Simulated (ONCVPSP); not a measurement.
# Pseudopotential generation for zinc: ONCV, PBE

Task: generate the file, and judge it by its errors in other configurations, its logarithmic derivatives, its ghosts and its cutoff.

The numbers are computed with ONCVPSP 4.0.1 (PBE, scalar-relativistic, spin-unpolarised reference atom).

## (1) Settings

Typed settings, in words:

- element: zinc (Zn, Z = 30)
- type: optimised norm-conserving Vanderbilt (ONCV)
- frozen core: [Ar]
- valence charge: 12
- reference configuration: 3d10 4s1 (charge +1)
- partial waves: 4s: rc 1.40 bohr, ncon 3, nbas 8, qcut 3.9 1/bohr, 1 projector; p scattering state at 0.03 Ha: rc 1.40 bohr, ncon 4, nbas 7, qcut 5.1 1/bohr, 1 projector; 3d: rc 0.95 bohr, ncon 5, nbas 10, qcut 17.7 1/bohr, 2 projectors, debl 2.1 Ha
- local potential: polynomial inside 0.65 bohr (lpopt 4, dvloc0 1 Ha)
- core correction: not asked for

## (2) Generating the potential

The input, Zn.dat:

```
# ATOM AND REFERENCE CONFIGURATION
# atsym  z   nc   nv     iexc    psfile
  Zn 30.00    5    2        4      upf
#
#   n    l    f
    1    0    2.00
    2    0    2.00
    2    1    6.00
    3    0    2.00
    3    1    6.00
    3    2   10.00
    4    0    1.00
#
# PSEUDOPOTENTIAL AND OPTIMIZATION
# lmax
    2
#
#   l,   rc,      ep,       ncon, nbas, qcut
    0    1.40    0.00    3    8    3.90
    1    1.40    0.03    4    7    5.10
    2    0.95    0.00    5   10   17.70
#
# LOCAL POTENTIAL
# lloc, lpopt,  rc(5),   dvloc0
    4    4    0.65    1.00
#
# VANDERBILT-KLEINMAN-BYLANDER PROJECTORs
# l, nproj, debl
    0    1    2.30
    1    1    2.60
    2    2    2.10
#
# MODEL CORE CHARGE
# icmod, fcfact, rcfact
    0    0.00    0.00
#
# LOG DERIVATIVE ANALYSIS
# epsh1, epsh2, depsh
   -2.00    5.00    0.02
#
# OUTPUT GRID
# rlmax, drl
    6.00    0.01
#
# TEST CONFIGURATIONS
# ncnf
    4
# nvcnf
#   n    l    f
    2
    3    2   10.00
    4    0    2.00
#
    2
    3    2   10.00
    4    0    0.00
#
    2
    3    2    9.00
    4    0    0.00
#
    3
    3    2   10.00
    4    0    0.00
    4    1    2.00
#
```

The run is started by

```
$ oncvpsp.x < Zn.dat > Zn.out
```

Output in Zn.out (without the consistency checks and plot data):

```text
ONCVPSP  (Optimized Norm-Conservinng Vanderbilt PSeudopotential)
scalar-relativistic version 4.0.1

#   n    l    f        energy (Ha)
    1    0    2.00    -3.5042135E+02
    2    0    2.00    -4.2917341E+01
    2    1    6.00    -3.7247401E+01
    3    0    2.00    -5.1044980E+00
    3    1    6.00    -3.4208108E+00
    3    2   10.00    -7.2618666E-01
    4    0    1.00    -5.1441851E-01

Reference configufation results
  iterations    28
  all-electron total energy (Ha)   -1.79565534D+03

Begin loop to  construct optimized pseudo wave functions
and semi-local pseudopoentials for all angular momenta

Calculating optimized projector #   1

 for l=   0

    Fraction of norm inside rc  0.102715
    Optimizing pswf for qcut=   3.91 a_B^-1,  ecut=   7.63 Ha
    Residual kinetic energy error=  2.44D-03 Ha

    Energy error per electron        Cutoff
         Ha          eV             Ha
         0.01000     0.27211        4.07
         0.00100     0.02721       39.38
         0.00010     0.00272      109.42
         0.00001     0.00027      138.63

   Wellstate for l =  1  n =  5
     eigenvalue =   0.0300
     asymptotic potential =   0.5300
     half-point radius =  9.8517

Calculating optimized projector #   1

 for l=   1

    Fraction of norm inside rc  0.023546
    Optimizing pswf for qcut=   5.10 a_B^-1,  ecut=  13.00 Ha
    Residual kinetic energy error=  7.97D-03 Ha

    Energy error per electron        Cutoff
         Ha          eV             Ha
         0.01000     0.27211       10.97
         0.00100     0.02721       62.08
         0.00010     0.00272       76.49
         0.00001     0.00027      108.87

   Wellstate for l =  2  n =  4
     eigenvalue =   1.3738
     asymptotic potential =   1.8738
     half-point radius =  2.0376

Calculating optimized projector #   1

 for l=   2

    Fraction of norm inside rc  0.645234
    Optimizing pswf for qcut=  17.68 a_B^-1,  ecut= 156.35 Ha
    Residual kinetic energy error=  2.59D-06 Ha

    Energy error per electron        Cutoff
         Ha          eV             Ha
         0.01000     0.27211      101.84
         0.00100     0.02721      121.56
         0.00010     0.00272      136.17
         0.00001     0.00027      148.67

Calculating optimized projector #   2

 for l=   2

    Fraction of norm inside rc  0.100070
    Optimizing pswf for qcut=  17.68 a_B^-1,  ecut= 156.35 Ha
    Residual kinetic energy error=  1.97D-06 Ha

    Energy error per electron        Cutoff
         Ha          eV             Ha
         0.01000     0.27211       92.91
         0.00100     0.02721      115.85
         0.00010     0.00272      133.67
         0.00001     0.00027      147.68

Construct Vanderbilt / Kleinmman-Bylander projectors

B matrix Hermiticity error, ll=   2
   1   2    3.4713E-04

  Orthonormal projector coefficients -1.9113E+01 -3.9518E+00

Pseudoatom total energy  -61.933739

Diagnostic tests using Vanderbilt-Kleinman-Bylander pseudopotentials
  1 or more projectors used as specified by nproj input data

   l    rcore       rmatch      e in        delta e   norm test  slope test

   0   1.4048184   1.4474718  -0.5144185  -0.0000468   0.9998872   1.0001644

   1   1.4048184   1.4474718   0.0300000   0.0000209   0.9999969   0.9999969

   2   0.9522510   0.9811634  -0.7261867  -0.0000119   1.0001646   1.0001677
   2   0.9522510   0.9811634   1.3738133  -0.0000262   1.0004132   1.0004132

 Testing for bound ghosts
   n   l    E NL Schr. Eq   E Basis Diag.   E Cutoff

       0                       -8.577135    131.12  WARNING - GHOST(-)
   1   0       -0.514465       -0.461795    131.12

       1                       -1.063385     76.27  WARNING - GHOST(-)
   2   1       -0.284881       -0.154792     76.27

   3   2       -0.726199       -0.709712    610.94

 Testing for highly-localized positive-energy ghosts
       l    <radius>/rc     E Basis Diag.   E Cutoff

Test configuration 0

   n   l     f        eae           eps        diff
   1   0  2.0000 -350.42135238
   2   0  2.0000  -42.91734076
   2   1  6.0000  -37.24740084
   3   0  2.0000   -5.10449800
   3   1  6.0000   -3.42081080
   3   2 10.0000   -0.72618666   -0.72619859   -1.19D-05
   4   0  1.0000   -0.51441851   -0.51446533   -4.68D-05

    Total energies and differences
      AE_ref= -1.79565534D+03  AE_tst= -1.79565534D+03  dif=  0.00D+00
      PS_ref= -6.19337392D+01  PS_tst= -6.19337392D+01  dif= -1.14D-13
      PSP excitation error=  1.14D-13

Test configuration 1

   n   l     f        eae           eps        diff
   1   0  2.0000 -350.06445616
   2   0  2.0000  -42.56792348
   2   1  6.0000  -36.89736575
   3   0  2.0000   -4.74920109
   3   1  6.0000   -3.06498485
   3   2 10.0000   -0.37265387   -0.37486246   -2.21D-03
   4   0  2.0000   -0.21971926   -0.22004359   -3.24D-04

    Total energies and differences
      AE_ref= -1.79565534D+03  AE_tst= -1.79601874D+03  dif= -3.63D-01
      PS_ref= -6.19337392D+01  PS_tst= -6.22974441D+01  dif= -3.64D-01
      PSP excitation error=  3.04D-04

Test configuration 2

   n   l     f        eae           eps        diff
   1   0  2.0000 -350.83756540
   2   0  2.0000  -43.32207430
   2   1  6.0000  -37.65307431
   3   0  2.0000   -5.51656336
   3   1  6.0000   -3.83325218
   3   2 10.0000   -1.13393886   -1.12954118    4.40D-03

    Total energies and differences
      AE_ref= -1.79565534D+03  AE_tst= -1.79497759D+03  dif=  6.78D-01
      PS_ref= -6.19337392D+01  PS_tst= -6.12566995D+01  dif=  6.77D-01
      PSP excitation error=  7.13D-04

Test configuration 3

   n   l     f        eae           eps        diff
   1   0  2.0000 -351.62881192
   2   0  2.0000  -44.13272502
   2   1  6.0000  -38.46184034
   3   0  2.0000   -6.28704514
   3   1  6.0000   -4.59603184
   3   2  9.0000   -1.86385530   -1.86712418   -3.27D-03

    Total energies and differences
      AE_ref= -1.79565534D+03  AE_tst= -1.79348800D+03  dif=  2.17D+00
      PS_ref= -6.19337392D+01  PS_tst= -5.97684932D+01  dif=  2.17D+00
      PSP excitation error=  2.09D-03

Test configuration 4

   n   l     f        eae           eps        diff
   1   0  2.0000 -350.21604895
   2   0  2.0000  -42.71095893
   2   1  6.0000  -37.04090446
   3   0  2.0000   -4.90057080
   3   1  6.0000   -3.21675514
   3   2 10.0000   -0.52061130   -0.51705661    3.55D-03
   4   1  2.0000   -0.10519490   -0.10459737    5.98D-04

    Total energies and differences
      AE_ref= -1.79565534D+03  AE_tst= -1.79563073D+03  dif=  2.46D-02
      PS_ref= -6.19337392D+01  PS_tst= -6.19075394D+01  dif=  2.62D-02
      PSP excitation error= -1.58D-03
```

It took 4.2 s on 1 thread of Intel Xeon Platinum 8375C at 2.90GHz, shared host.

All-electron and pseudo partial waves u(r) = r·R(r), from the program's wave files:

| r (bohr) | 3d AE | 3d PS |
| --- | --- | --- |
| 0.070 | 0.0548 | 0.0145 |
| 0.140 | 0.2429 | 0.1044 |
| 0.210 | 0.4803 | 0.2965 |
| 0.280 | 0.6950 | 0.5565 |
| 0.350 | 0.8578 | 0.8123 |
| 0.420 | 0.9646 | 0.9986 |
| 0.490 | 1.0217 | 1.0894 |
| 0.560 | 1.0402 | 1.1005 |
| 0.630 | 1.0305 | 1.0657 |
| 0.700 | 1.0022 | 1.0156 |
| 0.770 | 0.9622 | 0.9650 |
| 0.840 | 0.9155 | 0.9156 |
| 0.910 | 0.8656 | 0.8654 |
| 0.980 | 0.8147 | 0.8146 |
| 1.050 | 0.7644 | 0.7642 |
| 1.120 | 0.7155 | 0.7154 |
| 1.190 | 0.6686 | 0.6685 |
| 1.260 | 0.6241 | 0.6240 |
| 1.330 | 0.5820 | 0.5819 |
| 1.400 | 0.5425 | 0.5424 |
| 1.470 | 0.5054 | 0.5053 |
| 1.540 | 0.4707 | 0.4706 |
| 1.610 | 0.4383 | 0.4382 |
| 1.680 | 0.4080 | 0.4080 |
| 1.750 | 0.3798 | 0.3798 |
| 1.820 | 0.3536 | 0.3535 |

## (3) Transferability, from the output's test configurations

Energies count from the reference configuration 3d10 4s1; the error is all-electron less pseudo.

| valence configuration | charge | ΔE all-electron (eV) | error AE − PS (meV) |
| --- | --- | --- | --- |
| 3d10 4s2 | 0 | -9.889 | +8.3 |
| 3d10 4s0 | +2 | 18.443 | +19 |
| 3d9 4s0 | +3 | 58.976 | +57 |
| 3d10 4s0 4p2 | 0 | 0.670 | -43 |

## (4) Does it scatter like the atom?

Taken from the files of the generation run. The phase is arctan(r·R′/R) of the radial function R, unwrapped, with energies in Ha. A pole is an energy at which the radial function vanishes at the test radius. The pseudo phase is shifted by a multiple of π to meet the all-electron one at the reference energy. Levels narrower than the energy grid can be missing from the poles. The last column is the largest difference on the grid between −0.5 and +0.5 Ha.

| channel | radius (bohr) | reference (Ha) | poles AE | poles PS | window around the reference with phases within 0.05 rad (Ha) | largest difference near zero (rad) |
| --- | --- | --- | --- | --- | --- | --- |
| s | 1.42 | -0.51 | none | 2.88 | below 0.2 | 0.064 |
| p | 1.42 | 0.03 | none | -1.00 | -0.6 to 1.0 | 0.015 |
| d | 0.96 | -0.73 | 1.57 | 1.57 | the whole range | 0.000 |

Phases (rad) along the scan:

| E (Ha) | s AE | s PS | d AE | d PS |
| --- | --- | --- | --- | --- |
| -1.98 | 1.038 | 1.004 | -0.244 | -0.244 |
| -1.62 | 0.949 | 0.922 | -0.542 | -0.542 |
| -1.26 | 0.826 | 0.809 | -0.798 | -0.798 |
| -0.90 | 0.655 | 0.648 | -0.997 | -0.997 |
| -0.54 | 0.412 | 0.411 | -1.147 | -1.147 |
| -0.18 | 0.086 | 0.077 | -1.261 | -1.261 |
| 0.18 | -0.279 | -0.323 | -1.350 | -1.350 |
| 0.54 | -0.603 | -0.686 | -1.422 | -1.422 |
| 0.90 | -0.845 | -0.955 | -1.481 | -1.481 |
| 1.26 | -1.015 | -1.142 | -1.532 | -1.532 |
| 1.62 | -1.135 | -1.275 | -1.576 | -1.576 |
| 1.98 | -1.223 | -1.377 | -1.617 | -1.617 |
| 2.34 | -1.290 | -1.460 | -1.654 | -1.654 |
| 2.70 | -1.342 | -1.534 | -1.690 | -1.690 |
| 3.06 | -1.383 | -1.607 | -1.726 | -1.726 |
| 3.42 | -1.418 | -1.686 | -1.762 | -1.762 |
| 3.78 | -1.448 | -1.783 | -1.799 | -1.799 |
| 4.14 | -1.473 | -1.923 | -1.838 | -1.838 |
| 4.50 | -1.496 | -2.159 | -1.880 | -1.880 |
| 4.86 | -1.516 | -2.620 | -1.928 | -1.927 |

## (5) Plane-wave cutoff and ghosts

Read off the output, the cutoffs (Ha) at which the residual kinetic energy of the hardest occupied pseudo-wave falls to 1 and 0.1 mHa per electron: 122 Ha and 136 Ha.

The program's own ghost test: GHOST(-) flagged for s at -233.4 eV, p at -28.9 eV; no localised positive-energy state flagged.

Cutoff (Ha) at which the first wave of each channel reaches a given error (Ha per electron):

| error | s | p | d |
| --- | --- | --- | --- |
| 1.0e-02 | 4.1 | 11.0 | 101.8 |
| 3.2e-03 | 5.8 | 32.2 | 112.1 |
| 1.0e-03 | 39.4 | 62.1 | 121.6 |
| 3.2e-04 | 94.0 | 70.3 | 129.1 |
| 1.0e-04 | 109.4 | 76.5 | 136.2 |
| 3.2e-05 | 118.0 | 91.5 | 142.5 |
| 1.0e-05 | 138.6 | 108.9 | 148.7 |

## (6) Summary of results

```
                                                quantity                            value
  cutoffs for 1 and 0.1 mHa per electron, occupied waves                122 Ha and 136 Ha
                                            bound ghosts  s at -233.40 eV, p at -28.94 eV
                                          GHOST(+) flags               none at low energy
                            largest test error (AE − PS)             +57 meV, for 3d9 4s0
largest phase difference near zero energy, channels read                        0.064 rad
```

It has a bound ghost (s, p), a state that the atom doesn't have, and that rules the file out. The worst unpolarised test, 3d9 4s0, is off by 57 meV on 59.0 eV; by total energies transferability rates as fair. That test lies far up in energy; among those under 40 eV, nearer to bonding, the largest error is 43 meV. It counts as very hard, with 122 Ha needed at the looser tolerance. At the looser tolerance the 3d wave is the slowest; 4s needs 39 Ha. Of the channels read, s scatters worst near zero energy, by up to 0.06 rad. All of this concerns the isolated atom, not yet a solid.
